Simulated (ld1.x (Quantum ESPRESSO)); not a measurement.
# A TM potential for astatine, from input to tests

Task: generate the file, and judge it by its errors in other configurations, its logarithmic derivatives, its ghosts and its cutoff.

The numbers are computed with ld1.x (Quantum ESPRESSO) 7.5 (PBE, scalar-relativistic, spin-unpolarised reference atom).

## Step 1: The atom and the settings

The settings as typed:

```json
{"element": "astatine (At, Z = 85)", "type": "norm-conserving Troullier–Martins (Kleinman–Bylander form)", "frozen core": "[Xe] 4f14 5d10", "valence charge": "7", "reference configuration": "6s2 6p5", "partial waves": "6s (bound): rc 1.30 bohr; 6p (bound): rc 2.30 bohr; 6d channel at 0.35 Ry: rc 1.95 bohr", "local potential": "all-electron potential smoothed inside 2.15 bohr (lloc = -1)", "core correction": "not asked for"}
```

The outer shells as boxes (Hund's rule for the drawing; the calculation is spin-unpolarised):

```
[Xe] core
4f [↑↓][↑↓][↑↓][↑↓][↑↓][↑↓][↑↓]
5d [↑↓][↑↓][↑↓][↑↓][↑↓]
6s [↑↓]
6p [↑↓][↑↓][↑ ]
```

The nodes and maxima of the atom's own shells, from an earlier all-electron run, set the scale for the radii.

All-electron outer shells of the reference configuration (PBE, scalar-relativistic, ld1.x):

```csv
shell,level (eV),outermost node (bohr),outermost maximum (bohr)
5p,-116.83,0.46,0.82
5d,-39.62,0.49,0.97
6s,-19.37,0.93,1.70
6p,-6.67,1.07,2.19
```

## Step 2: The generation run

Contents of At.in:

```
 &input
   title='At', zed=85., rel=1, dft='PBE', iswitch=3,
   config='[Xe] 4f14 5d10 6s2 6p5 6d-2',
   nld=3, rlderiv=2.50, eminld=-3.0, emaxld=5.0, deld=0.02
 /
 &inputp
   pseudotype=2, tm=.true., lloc=-1, rcloc=2.15,
   nlcc=.false.,
   file_pseudopw='At.UPF', file_wfcaegen='ae.wfc', file_wfcncgen='nc.wfc', file_beta='beta', file_chi='chi'
 /
3
6S  1  0   2.00   0.00  1.30  1.30  0.0
6P  2  1   5.00   0.00  2.30  2.30  0.0
6D  3  2  -2.00   0.35  1.95  1.95  0.0
 &test
   configts(1)='6s2 6p5'
 /
```

Command:

```console
$ ld1.x < At.in > At.out
```

The output, At.out (without the banner and most projector matrices):

```text
     Program LD1 v.7.5
     --------------------------- All-electron run ----------------------------

     At
     scalar relativistic calculation

     atomic number is 85.00
     dft =PBE   lsd =0 sic =0 latt =0  beta=0.20 tr2=1.0E-14
     Exchange-correlation= PBE
                           (   1   4   3   4   0   0   0)
     mesh =1285 r(mesh) = 100.21809 a.u. xmin = -7.00 dx = 0.01250
     1 Ry =  13.60569312 eV, c = 137.03599908

     n l     nl                  e(Ry)          e(Ha)          e(eV)
     1 0     1S 1( 2.00)     -7051.8143     -3525.9072    -95944.8215
     2 0     2S 1( 2.00)     -1278.3993      -639.1996    -17393.5081
     2 1     2P 1( 6.00)     -1086.8586      -543.4293    -14787.4641
     3 0     3S 1( 2.00)      -311.9139      -155.9569     -4243.8047
     3 1     3P 1( 6.00)      -257.5942      -128.7971     -3504.7476
     4 0     4S 1( 2.00)       -73.4660       -36.7330      -999.5559
     4 1     4P 1( 6.00)       -55.6838       -27.8419      -757.6169
     3 2     3D 1(10.00)      -204.8386      -102.4193     -2786.9709
     5 0     5S 1( 2.00)       -13.7093        -6.8546      -186.5245
     5 1     5P 1( 6.00)        -8.5867        -4.2934      -116.8281
     4 2     4D 1(10.00)       -35.9179       -17.9590      -488.6882
     4 3     4F 1(14.00)       -14.2949        -7.1475      -194.4923
     5 2     5D 1(10.00)        -2.9123        -1.4561       -39.6237
     6 0     6S 1( 2.00)        -1.4240        -0.7120       -19.3740
     6 1     6P 1( 5.00)        -0.4900        -0.2450        -6.6669

     final scf error:  7.9E-16 reached in  26 iterations

     Etot =  -45735.860677 Ry,  -22867.930338 Ha, -622268.085086 eV

     Ekin =   52288.473810 Ry,   26144.236905 Ha,  711420.928534 eV
     Encl = -114639.010833 Ry,  -57319.505417 Ha,-1559743.201324 eV
     Eh   =   17436.947746 Ry,    8718.473873 Ha,  237241.760040 eV
     Exc  =    -822.271400 Ry,    -411.135700 Ha,  -11187.572337 eV

     normalization and overlap integrals

     s(1S/1S) =  1.000000  <r> =   0.0153  <r2> =    0.0003  r(max) =   0.0093
     s(2S/2S) =  1.000000  <r> =   0.0643  <r2> =    0.0049  r(max) =   0.0541
     s(2P/2P) =  1.000000  <r> =   0.0588  <r2> =    0.0042  r(max) =   0.0454
     s(3S/3S) =  1.000000  <r> =   0.1659  <r2> =    0.0315  r(max) =   0.1526
     s(3P/3P) =  1.000000  <r> =   0.1685  <r2> =    0.0329  r(max) =   0.1545
     s(4S/4S) =  1.000000  <r> =   0.3632  <r2> =    0.1488  r(max) =   0.3438
     s(4P/4P) =  1.000000  <r> =   0.3884  <r2> =    0.1713  r(max) =   0.3614
     s(3D/3D) =  1.000000  <r> =   0.1528  <r2> =    0.0273  r(max) =   0.1265
     s(5S/5S) =  1.000000  <r> =   0.7885  <r2> =    0.6956  r(max) =   0.7370
     s(5P/5P) =  1.000000  <r> =   0.8950  <r2> =    0.9011  r(max) =   0.8248
     s(4D/4D) =  1.000000  <r> =   0.4064  <r2> =    0.1903  r(max) =   0.3706
     s(4F/4F) =  1.000000  <r> =   0.4177  <r2> =    0.2071  r(max) =   0.3270
     s(5D/5D) =  1.000000  <r> =   1.1226  <r2> =    1.4476  r(max) =   0.9703
     s(6S/6S) =  1.000000  <r> =   1.9533  <r2> =    4.3023  r(max) =   1.7029
     s(6P/6P) =  1.000000  <r> =   2.6349  <r2> =    7.9908  r(max) =   2.1866

     ------------------------ End of All-electron run ------------------------

     --------------------- Generating NC pseudopotential ---------------------

      Generating local potential from pseudized AE potential:
      Matching radius rcloc =   2.1500

      Local pseudo, rcloc= 2.133 Estimated cut-off energy=     5.54 Ry

      Wfc   6S  rcut= 1.293  Using Troullier-Martins method

      Wfc   6P  rcut= 2.299  Using Troullier-Martins method

      Wfc   6D  rcut= 1.930  Using Troullier-Martins method

     ------------------- End of pseudopotential generation -------------------

     [... the all-electron block is printed once more ...]


     Computing logarithmic derivative in   2.49333
     Computing logarithmic derivative in   2.49333
     Computing the partial wave expansion
     R is outside the sphere for l=    0 j= 0.00
     R is outside the sphere for l=    1 j= 0.00
     R is outside the sphere for l=    2 j= 0.00

     ---------------------- Testing the pseudopotential ----------------------

     At
     scalar relativistic calculation

     atomic number is 85.00   valence charge is  7.00
     dft =PBE   lsd =0 sic =0 latt =0  beta=0.20 tr2=1.0E-14
     mesh =1285 r(mesh) = 100.21809 xmin = -7.00 dx = 0.01250

     n l     nl             e AE (Ry)        e PS (Ry)    De AE-PS (Ry)
     1 0     6S   1( 2.00)       -1.42396       -1.42393       -0.00004
     2 1     6P   1( 5.00)       -0.49001       -0.49001        0.00000

     eps = 1.7E-16  iter =  6

     Etot =  -45735.860677 Ry,  -22867.930338 Ha, -622268.085086 eV
     Etotps =   -22.196391 Ry,     -11.098195 Ha,    -301.997283 eV

     Ekin =       7.348079 Ry,       3.674040 Ha,      99.975715 eV
     Encl =     -46.393195 Ry,     -23.196598 Ha,    -631.211581 eV
     Ehrt =      18.126192 Ry,       9.063096 Ha,     246.619403 eV
     Ecxc =      -4.213299 Ry,      -2.106649 Ha,     -57.324852 eV
     Epseu=       2.935832 Ry,       1.467916 Ha,      39.944032 eV

     ---------------------- End of pseudopotential test ----------------------
```

It took 2.2 s on 1 thread of Intel Xeon 6975P-C, shared host. (Generation and the later configuration tests together.)

Partial waves on a coarse radial grid (AE all-electron, PS pseudo):

```csv
r (bohr),6p AE,6p PS,6s AE,6s PS
0.115,-0.1481,0.0024,-0.2046,0.1992
0.230,0.1231,0.0099,0.2029,0.3280
0.345,0.1874,0.0225,0.2069,0.3523
0.460,-0.0336,0.0408,-0.1644,0.2985
0.575,-0.2446,0.0652,-0.4111,0.2264
0.690,-0.3317,0.0964,-0.4193,0.1778
0.805,-0.3007,0.1351,-0.2579,0.1665
0.920,-0.1928,0.1816,-0.0210,0.1997
1.035,-0.0486,0.2360,0.2228,0.2914
1.150,0.1031,0.2974,0.4357,0.4425
1.265,0.2452,0.3641,0.6025,0.6025
1.380,0.3689,0.4331,0.7210,0.7210
1.495,0.4709,0.5005,0.7958,0.7958
1.610,0.5513,0.5622,0.8342,0.8342
1.725,0.6116,0.6143,0.8440,0.8440
1.840,0.6540,0.6542,0.8318,0.8318
1.955,0.6812,0.6811,0.8040,0.8040
2.070,0.6955,0.6955,0.7652,0.7652
2.185,0.6993,0.6993,0.7196,0.7196
2.300,0.6945,0.6945,0.6700,0.6700
2.415,0.6830,0.6830,0.6188,0.6188
2.530,0.6662,0.6662,0.5676,0.5676
2.645,0.6454,0.6454,0.5177,0.5177
2.760,0.6218,0.6218,0.4699,0.4699
2.875,0.5962,0.5962,0.4248,0.4248
2.990,0.5692,0.5692,0.3826,0.3826
```

## Step 3: Testing the new file in other configurations

Contents of At.test.in:

```
 &input
   title='At', zed=85., rel=1, dft='PBE', iswitch=2,
   config='[Xe] 4f14 5d10 6s2 6p5 6d-2'
 /
 &test
   file_pseudo='At.UPF', nconf=8,
   configts(1)='6s2 6p5',
   configts(2)='6s2 6p4',
   configts(3)='6s2 6p3',
   configts(4)='6s2 6p2',
   configts(5)='6s2 6p5.3',
   configts(6)='6s2 6p4.5',
   configts(7)='6s2 6p1',
   configts(8)='6s1 6p6'
 /
```

Command:

```console
$ ld1.x < At.test.in > At.test.out
```

At.test.out, the pseudopotential blocks:

```text
     ---------------------- Testing the pseudopotential ----------------------

     At
     scalar relativistic calculation

     atomic number is 85.00   valence charge is  7.00
     dft =PBE   lsd =0 sic =0 latt =0  beta=0.20 tr2=1.0E-14
     mesh =1285 r(mesh) = 100.21809 xmin = -7.00 dx = 0.01250

     n l     nl             e AE (Ry)        e PS (Ry)    De AE-PS (Ry)
     1 0     6S   1( 2.00)       -1.42396       -1.42393       -0.00004
     2 1     6P   1( 5.00)       -0.49001       -0.49001        0.00000

     eps = 1.0E-16  iter =  6

     Etot =  -45735.860677 Ry,  -22867.930338 Ha, -622268.085087 eV
     Etotps =   -22.196391 Ry,     -11.098196 Ha,    -301.997286 eV

     Ekin =       7.348079 Ry,       3.674040 Ha,      99.975712 eV
     Encl =     -46.393195 Ry,     -23.196598 Ha,    -631.211580 eV
     Ehrt =      18.126192 Ry,       9.063096 Ha,     246.619403 eV
     Ecxc =      -4.213299 Ry,      -2.106649 Ha,     -57.324852 eV
     Epseu=       2.935832 Ry,       1.467916 Ha,      39.944032 eV

     ---------------------- End of pseudopotential test ----------------------

     ---------------------- Testing the pseudopotential ----------------------

     At
     scalar relativistic calculation

     atomic number is 85.00   valence charge is  7.00
     dft =PBE   lsd =0 sic =0 latt =0  beta=0.20 tr2=1.0E-14
     mesh =1285 r(mesh) = 100.21809 xmin = -7.00 dx = 0.01250

     n l     nl             e AE (Ry)        e PS (Ry)    De AE-PS (Ry)
     1 0     6S   1( 2.00)       -2.04817       -2.04726       -0.00091
     2 1     6P   1( 4.00)       -1.06332       -1.06296       -0.00036

     eps = 7.1E-15  iter = 23

     Etot =  -45735.090097 Ry,  -22867.545049 Ha, -622257.600817 eV
     Etotps =   -21.425599 Ry,     -10.712799 Ha,    -291.510124 eV
     dEtot_ae =       0.770580 Ry
     dEtot_ps =       0.770792 Ry,   Delta E=      -0.000213 Ry

     Ekin =       7.077922 Ry,       3.538961 Ha,      96.300034 eV
     Encl =     -41.795788 Ry,     -20.897894 Ha,    -568.660659 eV
     Ehrt =      14.145128 Ry,       7.072564 Ha,     192.454276 eV
     Ecxc =      -3.678070 Ry,      -1.839035 Ha,     -50.042696 eV
     Epseu=       2.825209 Ry,       1.412604 Ha,      38.438921 eV

     ---------------------- End of pseudopotential test ----------------------

     ---------------------- Testing the pseudopotential ----------------------

     At
     scalar relativistic calculation

     atomic number is 85.00   valence charge is  7.00
     dft =PBE   lsd =0 sic =0 latt =0  beta=0.20 tr2=1.0E-14
     mesh =1285 r(mesh) = 100.21809 xmin = -7.00 dx = 0.01250

     n l     nl             e AE (Ry)        e PS (Ry)    De AE-PS (Ry)
     1 0     6S   1( 2.00)       -2.73701       -2.73495       -0.00207
     2 1     6P   1( 3.00)       -1.69580       -1.69477       -0.00103

     eps = 3.1E-15  iter = 21

     Etot =  -45733.715499 Ry,  -22866.857750 Ha, -622238.898457 eV
     Etotps =   -20.050958 Ry,     -10.025479 Ha,    -272.807187 eV
     dEtot_ae =       2.145178 Ry
     dEtot_ps =       2.145433 Ry,   Delta E=      -0.000255 Ry

     Ekin =       6.651409 Ry,       3.325704 Ha,      90.497029 eV
     Encl =     -36.598056 Ry,     -18.299028 Ha,    -497.941920 eV
     Ehrt =      10.384763 Ry,       5.192381 Ha,     141.291895 eV
     Ecxc =      -3.086088 Ry,      -1.543044 Ha,     -41.988364 eV
     Epseu=       2.597014 Ry,       1.298507 Ha,      35.334173 eV

     ---------------------- End of pseudopotential test ----------------------

     ---------------------- Testing the pseudopotential ----------------------

     At
     scalar relativistic calculation

     atomic number is 85.00   valence charge is  7.00
     dft =PBE   lsd =0 sic =0 latt =0  beta=0.20 tr2=1.0E-14
     mesh =1285 r(mesh) = 100.21809 xmin = -7.00 dx = 0.01250

     n l     nl             e AE (Ry)        e PS (Ry)    De AE-PS (Ry)
     1 0     6S   1( 2.00)       -3.47531       -3.47110       -0.00421
     2 1     6P   1( 2.00)       -2.37418       -2.37115       -0.00303

     eps = 8.9E-15  iter = 19

     Etot =  -45731.684975 Ry,  -22865.842487 Ha, -622211.271761 eV
     Etotps =   -18.021222 Ry,      -9.010611 Ha,    -245.191220 eV
     dEtot_ae =       4.175702 Ry
     dEtot_ps =       4.175169 Ry,   Delta E=       0.000534 Ry

     Ekin =       6.088854 Ry,       3.044427 Ha,      82.843084 eV
     Encl =     -30.906984 Ry,     -15.453492 Ha,    -420.510946 eV
     Ehrt =       7.040416 Ry,       3.520208 Ha,      95.789741 eV
     Ecxc =      -2.468979 Ry,      -1.234489 Ha,     -33.592165 eV
     Epseu=       2.225470 Ry,       1.112735 Ha,      30.279066 eV

     ---------------------- End of pseudopotential test ----------------------

     ---------------------- Testing the pseudopotential ----------------------

     At
     scalar relativistic calculation

     atomic number is 85.00   valence charge is  7.00
     dft =PBE   lsd =0 sic =0 latt =0  beta=0.20 tr2=1.0E-14
     mesh =1285 r(mesh) = 100.21809 xmin = -7.00 dx = 0.01250

     n l     nl             e AE (Ry)        e PS (Ry)    De AE-PS (Ry)
     1 0     6S   1( 2.00)       -1.25310       -1.25328        0.00019
     2 1     6P   1( 5.30)       -0.33280       -0.33289        0.00009

     eps = 2.9E-15  iter = 11

     Etot =  -45735.983842 Ry,  -22867.991921 Ha, -622269.760838 eV
     Etotps =   -22.319627 Ry,     -11.159814 Ha,    -303.674000 eV
     dEtot_ae =      -0.123165 Ry
     dEtot_ps =      -0.123236 Ry,   Delta E=       0.000071 Ry

     Ekin =       7.396412 Ry,       3.698206 Ha,     100.633309 eV
     Encl =     -47.629293 Ry,     -23.814646 Ha,    -648.029539 eV
     Ehrt =      19.319958 Ry,       9.659979 Ha,     262.861421 eV
     Ecxc =      -4.356585 Ry,      -2.178293 Ha,     -59.274365 eV
     Epseu=       2.949881 Ry,       1.474940 Ha,      40.135173 eV

     ---------------------- End of pseudopotential test ----------------------

     ---------------------- Testing the pseudopotential ----------------------

     At
     scalar relativistic calculation

     atomic number is 85.00   valence charge is  7.00
     dft =PBE   lsd =0 sic =0 latt =0  beta=0.20 tr2=1.0E-14
     mesh =1285 r(mesh) = 100.21809 xmin = -7.00 dx = 0.01250

     n l     nl             e AE (Ry)        e PS (Ry)    De AE-PS (Ry)
     1 0     6S   1( 2.00)       -1.72665       -1.72620       -0.00045
     2 1     6P   1( 4.50)       -0.76812       -0.76795       -0.00017

     eps = 6.2E-15  iter = 14

     Etot =  -45735.547077 Ry,  -22867.773539 Ha, -622263.818344 eV
     Etotps =   -21.882675 Ry,     -10.941337 Ha,    -297.728958 eV
     dEtot_ae =       0.313600 Ry
     dEtot_ps =       0.313716 Ry,   Delta E=      -0.000116 Ry

     Ekin =       7.233546 Ry,       3.616773 Ha,      98.417410 eV
     Encl =     -44.178753 Ry,     -22.089377 Ha,    -601.082560 eV
     Ehrt =      16.123989 Ry,       8.061994 Ha,     219.378046 eV
     Ecxc =      -3.955108 Ry,      -1.977554 Ha,     -53.811989 eV
     Epseu=       2.893652 Ry,       1.446826 Ha,      39.370135 eV

     ---------------------- End of pseudopotential test ----------------------

     ---------------------- Testing the pseudopotential ----------------------

     At
     scalar relativistic calculation

     atomic number is 85.00   valence charge is  7.00
     dft =PBE   lsd =0 sic =0 latt =0  beta=0.20 tr2=1.0E-14
     mesh =1285 r(mesh) = 100.21809 xmin = -7.00 dx = 0.01250

     n l     nl             e AE (Ry)        e PS (Ry)    De AE-PS (Ry)
     1 0     6S   1( 2.00)       -4.25365       -4.24371       -0.00994  !
     2 1     6P   1( 1.00)       -3.09022       -3.08050       -0.00972  !

     eps = 3.2E-15  iter = 19

     Etot =  -45728.957083 Ry,  -22864.478541 Ha, -622174.156905 eV
     Etotps =   -15.297637 Ry,      -7.648819 Ha,    -208.134959 eV
     dEtot_ae =       6.903594 Ry
     dEtot_ps =       6.898754 Ry,   Delta E=       0.004840 Ry

     Ekin =       5.420070 Ry,       2.710035 Ha,      73.743805 eV
     Encl =     -24.795034 Ry,     -12.397517 Ha,    -337.353625 eV
     Ehrt =       4.251742 Ry,       2.125871 Ha,      57.847902 eV
     Ecxc =      -1.856245 Ry,      -0.928123 Ha,     -25.255501 eV
     Epseu=       1.681830 Ry,       0.840915 Ha,      22.882460 eV

     ---------------------- End of pseudopotential test ----------------------

     ---------------------- Testing the pseudopotential ----------------------

     At
     scalar relativistic calculation

     atomic number is 85.00   valence charge is  7.00
     dft =PBE   lsd =0 sic =0 latt =0  beta=0.20 tr2=1.0E-14
     mesh =1285 r(mesh) = 100.21809 xmin = -7.00 dx = 0.01250

     n l     nl             e AE (Ry)        e PS (Ry)    De AE-PS (Ry)
     1 0     6S   1( 1.00)       -1.49306       -1.48965       -0.00340
     2 1     6P   1( 6.00)       -0.53576       -0.53528       -0.00048

     eps = 6.9E-15  iter = 12

     Etot =  -45734.915100 Ry,  -22867.457550 Ha, -622255.219860 eV
     Etotps =   -21.251579 Ry,     -10.625790 Ha,    -289.142465 eV
     dEtot_ae =       0.945577 Ry
     dEtot_ps =       0.944812 Ry,   Delta E=       0.000765 Ry

     Ekin =       6.871013 Ry,       3.435507 Ha,      93.484899 eV
     Encl =     -45.119707 Ry,     -22.559853 Ha,    -613.884881 eV
     Ehrt =      17.753290 Ry,       8.876645 Ha,     241.545812 eV
     Ecxc =      -4.114823 Ry,      -2.057411 Ha,     -55.985017 eV
     Epseu=       3.358647 Ry,       1.679324 Ha,      45.696722 eV

     ---------------------- End of pseudopotential test ----------------------
```

The tests as a table, with energies relative to 6s2 6p5.

```csv
valence configuration,charge,ΔE all-electron (eV),error AE − PS (meV)
6s2 6p4,+1,10.484,-2.9
6s2 6p3,+2,29.187,-3.5
6s2 6p2,+3,56.813,+7.3
6s2 6p5.3,-0.3,-1.676,+1.0
6s2 6p4.5,+0.5,4.267,-1.6
6s2 6p1,+4,93.928,+66
6s1 6p6,0,12.865,+10
```

## Step 4: Does it scatter like the atom?

Taken from the files of the generation run. The phase is arctan(r·u′/u) with u = r·R, unwrapped, with energies in Ry. A pole is an energy at which the radial function vanishes at the test radius. The pseudo phase is shifted by a multiple of π to meet the all-electron one at the reference energy. Levels narrower than the energy grid can be missing from the poles. The last column is the largest difference on the grid between −1 and +1 Ry.

```tsv
channel	radius (bohr)	reference (Ry)	poles AE	poles PS	window around the reference with phases within 0.05 rad (Ry)	largest difference near zero (rad)
s	2.49	-1.42	-0.33	-0.49, 0.55	below -0.3	3.055
p	2.49	-0.49	1.64	1.41, 4.53	below 2.0	0.014
d	2.49	0.35	-2.83, 4.66	2.40	-2.2 to 0.9	0.038
```

Phases (rad) along the scan:

```csv
E (Ry),s AE,s PS,p AE,p PS
-3.00,1.172,1.167,1.273,1.270
-2.52,1.011,1.002,1.225,1.222
-2.04,0.483,0.464,1.149,1.144
-1.56,-0.865,-0.866,1.005,1.000
-1.08,-1.360,-1.364,0.660,0.654
-0.60,-1.519,-1.540,-0.255,-0.256
-0.12,-1.602,-1.725,-1.044,-1.047
0.36,-1.658,-4.647,-1.330,-1.338
0.84,-1.707,-4.762,-1.459,-1.473
1.32,-1.755,-4.814,-1.534,-1.557
1.80,-1.812,-4.858,-1.587,-1.627
2.28,-1.889,-4.902,-1.629,-1.708
2.76,-2.011,-4.954,-1.667,-1.874
3.24,-2.244,-5.023,-1.707,-3.261
3.72,-2.780,-5.127,-1.752,-4.510
4.20,-3.642,-5.310,-1.809,-4.662
4.68,-4.142,-5.689,-1.893,-4.730
```

## Step 5: Cutoff and ghost test in a Bessel basis

This step uses the generator's waves and projectors in a separate script. Basis: spherical Bessel functions vanishing at 20 bohr, q² up to the cutoff; potential fixed at the reference.

All-electron valence levels (Ry): 6s -1.4240, 6p -0.4900. The lowest levels of each channel (Ry) by cutoff; the last column sums, over occupied levels, occupation times the distance from the level at 400 Ry. A positive value at high cutoff is not a bound level.

```csv
cutoff (Ry),s #1,p #1,d #1,f #1,Σ f·Δε (mRy)
8,-1.0358,-0.4734,-0.7147,0.1138,860.0
18,-1.1738,-0.4894,-1.0563,0.1138,504.3
30,-1.2335,-0.4900,-1.3746,0.1138,382.0
50,-1.3939,-0.4901,-4.1306,0.1138,60.3
80,-1.4022,-0.4901,-9.3504,0.1138,43.7
120,-1.4170,-0.4902,-11.3537,0.1138,14.0
140,-1.4211,-0.4902,-11.3968,0.1138,5.9
180,-1.4220,-0.4902,-11.4062,0.1138,4.0
230,-1.4237,-0.4902,-11.4123,0.1138,0.7
300,-1.4238,-0.4902,-11.4130,0.1138,0.3
400,-1.4240,-0.4902,-11.4132,0.1138,0.0
```

The sum stays within 10 mRy from 140 Ry and within 1 mRy from 230 Ry. The sum leaves out empty levels, which can need more. Ghost test: ghost state, bound below the all-electron valence or empty levels of the same l: d at -155.3 eV.

## Step 6: What came out

| quantity | value |
| --- | --- |
| cutoffs for 10 and 1 mRy, occupied levels | 140 Ry and 230 Ry |
| bound ghosts | d at -155.28 eV |
| largest test error (AE − PS) | +66 meV, for 6s2 6p1 |
| largest phase difference near zero energy, channels read | 3.055 rad |

**Reading.** A bound ghost (d) makes it unfit for use: electrons can fall into a state that the atom doesn't have. By total energies transferability is fair: the largest error is 66 meV on 93.9 eV, for 6s2 6p1. That test lies far up in energy; among those under 40 eV, nearer to bonding, the largest error is 10 meV. The potential is very hard: the looser tolerance needs 140 Ry. The slowest occupied level is 6s: taken alone it needs 200 Ry to come within 1 mRy, against 18 Ry for 6p. Of the channels read, s scatters worst near zero energy, by up to 3.06 rad. A step near π is an extra or missing state, not a misfit of shape. The pseudo curves have a pole with no partner nearby in the atom's: s at 0.55 Ry. At positive energy that is a spurious or a displaced resonance. All of this concerns the isolated atom, not yet a solid.
